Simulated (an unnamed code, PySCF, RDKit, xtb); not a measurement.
# Solving LiBTe, step by step, part 3 of 3

Only the formula LiBTe is given. Aim: find the structure of lowest free energy at 400 K, then its properties.

xtb, the unnamed code and PySCF; isolated molecules. The steps go on from the part before.

### Step 14. Frequencies after a tight-binding relaxation (GFN2-xTB)

File start.xyz:

```xyz
3
c997a
B      0.000000     0.000000    -0.040908
Li     0.000000     0.000000     2.070385
Te     0.000000     0.000000    -2.029477
```

Launch:

```bash
$ xtb start.xyz --gfn 2 --ohess tight
```

The program printed, cut to the lines that bear on the results:

```text
[...]
         ::                     SUMMARY                     ::
         :::::::::::::::::::::::::::::::::::::::::::::::::::::
         :: total energy              -4.519321191823 Eh    ::
         :: gradient norm              0.000184997340 Eh/a0 ::
         :: HOMO-LUMO gap              3.188335703703 eV    ::
         ::.................................................::
         :: SCC energy                -4.551098493731 Eh    ::
         :: -> isotropic ES            0.017183363308 Eh    ::
         :: -> anisotropic ES          0.001534115534 Eh    ::
         :: -> anisotropic XC         -0.012928040389 Eh    ::
         :: -> dispersion             -0.001355319311 Eh    ::
         :: repulsion energy           0.031777301908 Eh    ::
         :: add. restraining           0.000000000000 Eh    ::
         :: total charge              -0.000000000000 e     ::
         :::::::::::::::::::::::::::::::::::::::::::::::::::::
[...]
          | TOTAL ENERGY               -4.519321191843 Eh   |
          | TOTAL ENTHALPY             -4.510489885194 Eh   |
          | TOTAL FREE ENERGY          -4.541533291329 Eh   |
          | GRADIENT NORM               0.000185138265 Eh/α |
[...]
```

### Step 15. Electronic excitations (TD-B3LYP/def2-SVPD)

An in-house driver calls PySCF's response routines at TD-B3LYP/def2-SVPD; it has no typed input.

The program printed:

```text
coarse grid: 18296 points
cycle   1  E = -298.3127766187  dE = -2.580e+01  |g| = 2.895e+00  |ddm| = 1.395e+01
cycle   2  E = -293.4199112780  dE =  4.893e+00  |g| = 3.762e+00  |ddm| = 1.409e+01
cycle   3  E = -299.5540092949  dE = -6.134e+00  |g| = 1.196e+00  |ddm| = 8.172e+00
cycle   4  E = -298.8498060656  dE =  7.042e-01  |g| = 1.949e+00  |ddm| = 3.864e+00
cycle   5  E = -300.3827564090  dE = -1.533e+00  |g| = 3.323e-01  |ddm| = 1.879e+00
cycle   6  E = -300.4372554724  dE = -5.450e-02  |g| = 6.103e-02  |ddm| = 6.723e-01
cycle   7  E = -300.4389614696  dE = -1.706e-03  |g| = 1.712e-02  |ddm| = 1.713e-01
cycle   8  E = -300.4390802551  dE = -1.188e-04  |g| = 4.497e-03  |ddm| = 3.669e-02
cycle   9  E = -300.4390903951  dE = -1.014e-05  |g| = 3.336e-04  |ddm| = 9.222e-03
cycle  10  E = -300.4390904254  dE = -3.023e-08  |g| = 1.674e-04  |ddm| = 8.946e-04
final grid: 36104 points
cycle  11  E = -300.4390795712  dE =  6.576e-08  |g| = 4.307e-04  |ddm| = 8.597e-04
cycle  12  E = -300.4390790192  dE =  5.520e-07  |g| = 1.220e-03  |ddm| = 2.111e-03
cycle  13  E = -300.4390796494  dE = -6.302e-07  |g| = 3.274e-05  |ddm| = 1.521e-03
cycle  14  E = -300.4390796498  dE = -3.938e-10  |g| = 2.565e-06  |ddm| = 6.925e-05
converged SCF energy = -300.4390796498

Static polarisability (au): isotropic 83.289, principal 65.986 65.986 117.897

Singlet excitations
state   eV       nm        f      main configurations
  1   3.1848    389.3   0.00000   H-1->L+2 0.49, H->L+1 0.49
  2   3.3441    370.8   0.00473   H->L 0.99
  3   3.3441    370.8   0.00473   H-1->L 0.99
  4   3.3501    370.1   0.00000   H-1->L+1 0.49, H->L+2 0.49
  5   3.3501    370.1   0.00000   H->L+1 0.49, H-1->L+2 0.49
  6   3.5155    352.7   0.12146   H-2->L 0.99
  7   3.7293    332.5   0.02385   H-2->L+1 0.82, H-2->L+2 0.15
  8   3.7293    332.5   0.02385   H-2->L+2 0.82, H-2->L+1 0.15

Triplet excitations (Tamm-Dancoff, eV): 2.6326 2.8294 2.8294
```

The roots found:

```tsv
excited state	energy (eV)	strength
1	3.185	0.0000
2	3.344	0.0047
3	3.344	0.0047
4	3.350	0.0000
5	3.350	0.0000
6	3.515	0.1215
7	3.729	0.0238
8	3.729	0.0238
```

### Step 16. The cation at the same geometry (PBE0/def2-TZVPD)

File input.yaml:

```yaml
crystal:
  periodic: [false, false, false]
  atoms:
    - {symbol: B, position_ang: [0.000000, 0.000000, -0.040908]}
    - {symbol: Li, position_ang: [0.000000, 0.000000, 2.070385]}
    - {symbol: Te, position_ang: [0.000000, 0.000000, -2.029477]}
basis:
  gaussian: {orbitals: def2-TZVPD}
total_charge: 1
magnetization: {spin_polarized: true, initial_magnetization: 1}
hamiltonian: {xc: {name: PBE0}}
```

Launch:

```bash
$ dft run input.yaml --threads 1 --pin off --max-ram 2610MiB --events-out events.jsonl --progress --plain --runs-dir runs
```

The program printed, cut to the lines that bear on the results:

```text
Warning: RAYON_NUM_THREADS=1 ignored (pool sized by the plan → 1); use --threads N
[... 2 set-up lines as earlier in the session ...]
[...]
807 factors; their error is unknown
[...]
mean field -8164.55361343 eV, -300.0418111602 hartree, gradient 9.2e-6 eV, S^2 0.790015; 5 other end points of the search recorded, 0 dependent functions left out
reference -8164.55363892 eV, -300.0418120972 hartree; 16, 15 occupied and 97, 98 virtual orbitals, 807 factors
Total energy: -8164.55363892 eV, -300.0418120972 hartree
```

It took 19 s on 1 thread of Arm Neoverse V1, shared host.

Difference from the parent: 7.92 eV.

### Step 17. The anion at the same geometry (PBE0/def2-TZVPD)

File input.yaml:

```yaml
crystal:
  periodic: [false, false, false]
  atoms:
    - {symbol: B, position_ang: [0.000000, 0.000000, -0.040908]}
    - {symbol: Li, position_ang: [0.000000, 0.000000, 2.070385]}
    - {symbol: Te, position_ang: [0.000000, 0.000000, -2.029477]}
basis:
  gaussian:
    orbitals: def2-TZVPD
total_charge: -1
magnetization:
  spin_polarized: true
  initial_magnetization: 1
hamiltonian:
  xc: pbe0
scf:
  lower_state_search: "off"
```

Launch:

```bash
$ dft run input.yaml --threads 1 --pin off --max-ram 2610MiB --events-out events.jsonl --progress --plain --runs-dir runs
```

The program printed, cut to the lines that bear on the results:

```text
Warning: RAYON_NUM_THREADS=1 ignored (pool sized by the plan → 1); use --threads N
[... 2 set-up lines as earlier in the session ...]
[...]
807 factors; their error is unknown
[...]
mean field -8173.21830431 eV, -300.3602326772 hartree, gradient 3.6e-6 eV, S^2 0.750115; 0 other end points of the search recorded, 0 dependent functions left out
reference -8173.21834151 eV, -300.3602340440 hartree; 17, 16 occupied and 96, 97 virtual orbitals, 807 factors
Total energy: -8173.21834151 eV, -300.3602340440 hartree
Checks for a lower state left out: stability, starts, cluster_reference, orbital_swaps, neighbouring_geometries, increment
```

Wall time 3 s (1 thread of Arm Neoverse V1, shared host).

Parent less the species with the added electron: 0.75 eV.

### Step 18. The triplet at the same geometry (PBE0/def2-TZVPD)

input.yaml: that of step 17 with these lines changed.

```diff
@@ -9,9 +9,6 @@
     orbitals: def2-TZVPD
-total_charge: -1
 magnetization:
   spin_polarized: true
-  initial_magnetization: 1
+  initial_magnetization: 2
 hamiltonian:
   xc: pbe0
-scf:
-  lower_state_search: "off"
```

Launch:

```bash
$ dft run input.yaml --threads 1 --pin off --max-ram 2610MiB --events-out events.jsonl --progress --plain --runs-dir runs
```

The program printed, cut to the lines that bear on the results:

```text
Warning: RAYON_NUM_THREADS=1 ignored (pool sized by the plan → 1); use --threads N
[... 2 set-up lines as earlier in the session ...]
[...]
807 factors; their error is unknown
[...]
mean field -8169.75755259 eV, -300.2330523970 hartree, gradient 2.2e-6 eV, S^2 2.022500; 16 other end points of the search recorded, 0 dependent functions left out
reference -8169.75759466 eV, -300.2330539430 hartree; 17, 15 occupied and 96, 98 virtual orbitals, 807 factors
Total energy: -8169.75759466 eV, -300.2330539430 hartree
```

It took 53 s on 1 thread of Arm Neoverse V1, shared host.

It lies 2.71 eV above the singlet.

### Step 19. Stability of the closed-shell solution (PBE0/def2-SVP)

File input.py:

```python
from pyscf import gto, dft

system = gto.Mole()
system.atom = [
    ('B', (0.000000, 0.000000, -0.040908)),
    ('Li', (0.000000, 0.000000, 2.070385)),
    ('Te', (0.000000, 0.000000, -2.029477)),
]
system.ecp = {'Te': 'def2-svp'}
system.max_memory = 1860
system.basis = 'def2-svp'
system.verbose = 3
system.build()

mf = dft.RKS(system)
mf.xc = 'pbe0'
mf = mf.density_fit(auxbasis='def2-universal-jkfit')
mf.grids.level = 3
mf.max_cycle = 100
mf.kernel()
if not mf.converged:
    mf = mf.newton().run(mf.mo_coeff, mf.mo_occ)

e_final = mf.e_tot
print('Final energy', e_final)
mo_i, mo_e, stable_i, stable_e = mf.stability(internal=True, external=True, return_status=True)
print('stable: internal', stable_i, 'external', stable_e)
```

Launch:

```bash
$ OMP_NUM_THREADS=1 python input.py
```

The program printed:

```text
converged SCF energy = -300.291812874709
Final energy -300.2918128747093
<class 'pyscf.df.df_jk.DFRKS'> wavefunction is stable in the internal stability analysis
<class 'pyscf.df.df_jk.DFRKS'> wavefunction is stable in the real -> complex stability analysis
<class 'pyscf.df.df_jk.DFRKS'> wavefunction is stable in the RHF/RKS -> UHF/UKS stability analysis
stable: internal True external True
```

### Step 20. What came out

What follows sums up all 3 parts.

| quantity | value |
| --- | --- |
| lowest structure found | [Li][B]=[Te], singlet, C∞v |
| next finalist | [Li]1[B][Te]1 ‡, triplet, 40.8 kcal/mol higher in G |
| share at equilibrium, among the finalists | 100.0 % |
| funnel | 5 starts, 1 minima at GFN2-xTB, 2 screening runs, 2 relaxed, 2 ranked |
| harmonic wavenumbers, lowest and highest (B3LYP-D3(BJ)/def2-SVP) | 158 and 927 cm⁻¹ |
| rotational constants, same geometry | 0.1185 cm⁻¹ |
| dipole moment (PBE0/def2-TZVPD) | 8.29 D |
| HOMO energy (PBE0/def2-TZVPD) | -5.90 eV |
| LUMO energy (PBE0/def2-TZVPD) | -1.47 eV |
| HOMO–LUMO gap (PBE0/def2-TZVPD) | 4.43 eV |
| lowest excitation (TD-B3LYP/def2-SVPD) | 3.18 eV (f = 0.000) |
| lowest triplet excitation, same level, Tamm-Dancoff | 2.63 eV |
| vertical ionisation energy | 7.92 eV |
| vertical electron affinity | 0.75 eV |
| vertical triplet less singlet | +2.71 eV |

In words: `[Li][B]=[Te]` comes out lowest. The margin of 40.8 kcal/mol over the next finalist is beyond the usual error of the last level; it says nothing of structures that weren't ranked. r2SCAN-D4/def2-SVP, B3LYP-D3(BJ)/def2-SVP, HF/def2-TZVPP and MP2/def2-TZVPP already put its bonding pattern lowest among the structures in one piece. A large T1 diagnostic among the finalists warns that one reference determinant may not suffice. It concerns: the winner. Spin-orbit coupling, which matters for elements this heavy, is left out. Lowest found is not proven lowest: the search is finite, and each finalist counts with one conformer. Bonds to the alkali or alkaline-earth atom are largely ionic, and its place along soft bends is ill-defined.

‡ marks the bonded skeleton alone, with all bonds drawn single: no Lewis structure was assigned that passes a check against the bond lengths.
